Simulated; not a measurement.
# Sb3P2W: from a guess to a relaxed structure

Where does this trial cell of Sb3P2W go when cell and atoms are let free?

Program: an electronic-structure code. Level of theory: DFT PBE, scalar-relativistic, plane waves, PAW. These are calculated values, not measurements.

1 further run of the same task is left out (it didn't finish).

### 1 The starting structure

It takes space group P6/mmm (No. 191, hexagonal). The conventional cell has a = 5.766 Å, b = 5.766 Å, c = 6.127 Å, α = 90.00°, β = 90.00°, γ = 120.00°. Sb (site symmetry 6/mmm) is surrounded by 2 W at 3.06 Å and 6 P at 3.33 Å. Around Sb (site symmetry -6m2) lie 2 P at 3.06 Å and 3 Sb at 3.33 Å and 3 W at 3.33 Å. P (site symmetry -6m2) is surrounded by 5 Sb at 3.06 to 3.33 Å. W (site symmetry 6/mmm) is surrounded by 8 Sb at 3.06 to 3.33 Å.

Coordinates:

```
CELL_PARAMETERS angstrom
5.76623 0.00000 0.00000
-2.88312 4.99370 0.00000
0.00000 0.00000 6.12747
ATOMIC_POSITIONS crystal
Sb 0.00000 0.00000 0.00000
Sb 0.33333 0.66667 0.50000
Sb 0.66667 0.33333 0.50000
P 0.33333 0.66667 0.00000
P 0.66667 0.33333 0.00000
W 0.00000 0.00000 0.50000
```

A structure generator made this guess: random cell by space group and Wyckoff sites (P6/mmm, No. 191). Its size is a rough estimate.

### 2 The guess as it stands, on a coarse mesh

input.yaml

```yaml
crystal:
  lattice:
    - [5.76623286, 0.0, 0.0]
    - [-2.88311643, 4.99370414, 0.0]
    - [0.0, 0.0, 6.12746546]
  atoms:
    - { symbol: Sb, position: [0.0, 0.0, 0.0] }
    - { symbol: Sb, position: [0.33333333, 0.66666667, 0.5] }
    - { symbol: Sb, position: [0.66666667, 0.33333333, 0.5] }
    - { symbol: P, position: [0.33333333, 0.66666667, 0.0] }
    - { symbol: P, position: [0.66666667, 0.33333333, 0.0] }
    - { symbol: W, position: [0.0, 0.0, 0.5] }
basis:
  ecutwfc: 420
kpoints:
  mp_grid: { grid: [3, 3, 4] }
hamiltonian:
  xc: pbe
scf:
  occupations: { method: gaussian, width: 0.1 }
  lower_state_search: "off"
output:
  forces: true
  stress: true
  eigenvalues: true
```

Launch:

```
$ dft run input.yaml --threads 1 --pin off --max-ram 2560MiB --backend cpu --events-out ev --progress --plain --runs-dir out
```

Standard output (excerpt; [...] marks lines left out):

```text
[...]
SCF converged after 8 iterations
Free energy (F): -31342.651568 eV
[...]
E sigma→0 (E₀):  -31342.629749 eV
Entropy (-TS):   -0.043637 eV (-7.273 meV/atom)
Fermi energy:    7.750375 eV
[...]
--- Forces (eV/Å), atoms counted from 1 ---
  atom   1  Sb     0.00000000    -0.00000000     0.00000000
  atom   2  Sb     0.00000000     0.00000000     0.00000000
  atom   3  Sb     0.00000000    -0.00000000     0.00000000
  atom   4  P      0.00000000     0.00000000     0.00000000
  atom   5  P      0.00000000    -0.00000000     0.00000000
  atom   6  W      0.00000000     0.00000000     0.00000000
[...]
--- Stress (GPa, compression-positive) ---
      -15.516619       0.000000       0.000000
        0.000000     -15.516619       0.000000
        0.000000       0.000000     -15.545614
  P = ⅓ Tr σ = -15.5263 GPa (-155.263 kbar)
--- Band table (eV; the first three rows and the last of 9) ---
[...]
```

It took 9.7 s on 1 thread of Intel Xeon at 2.50GHz (Skylake/Cascade Lake), shared host; peak memory 0.46 GiB.

Read-out: pressure -15.5 GPa, largest force 0.00 eV/Å, gap on this mesh none (metal). A guess like this is first relaxed loosely on the coarse mesh.

(Continued in part 2 of 4.)
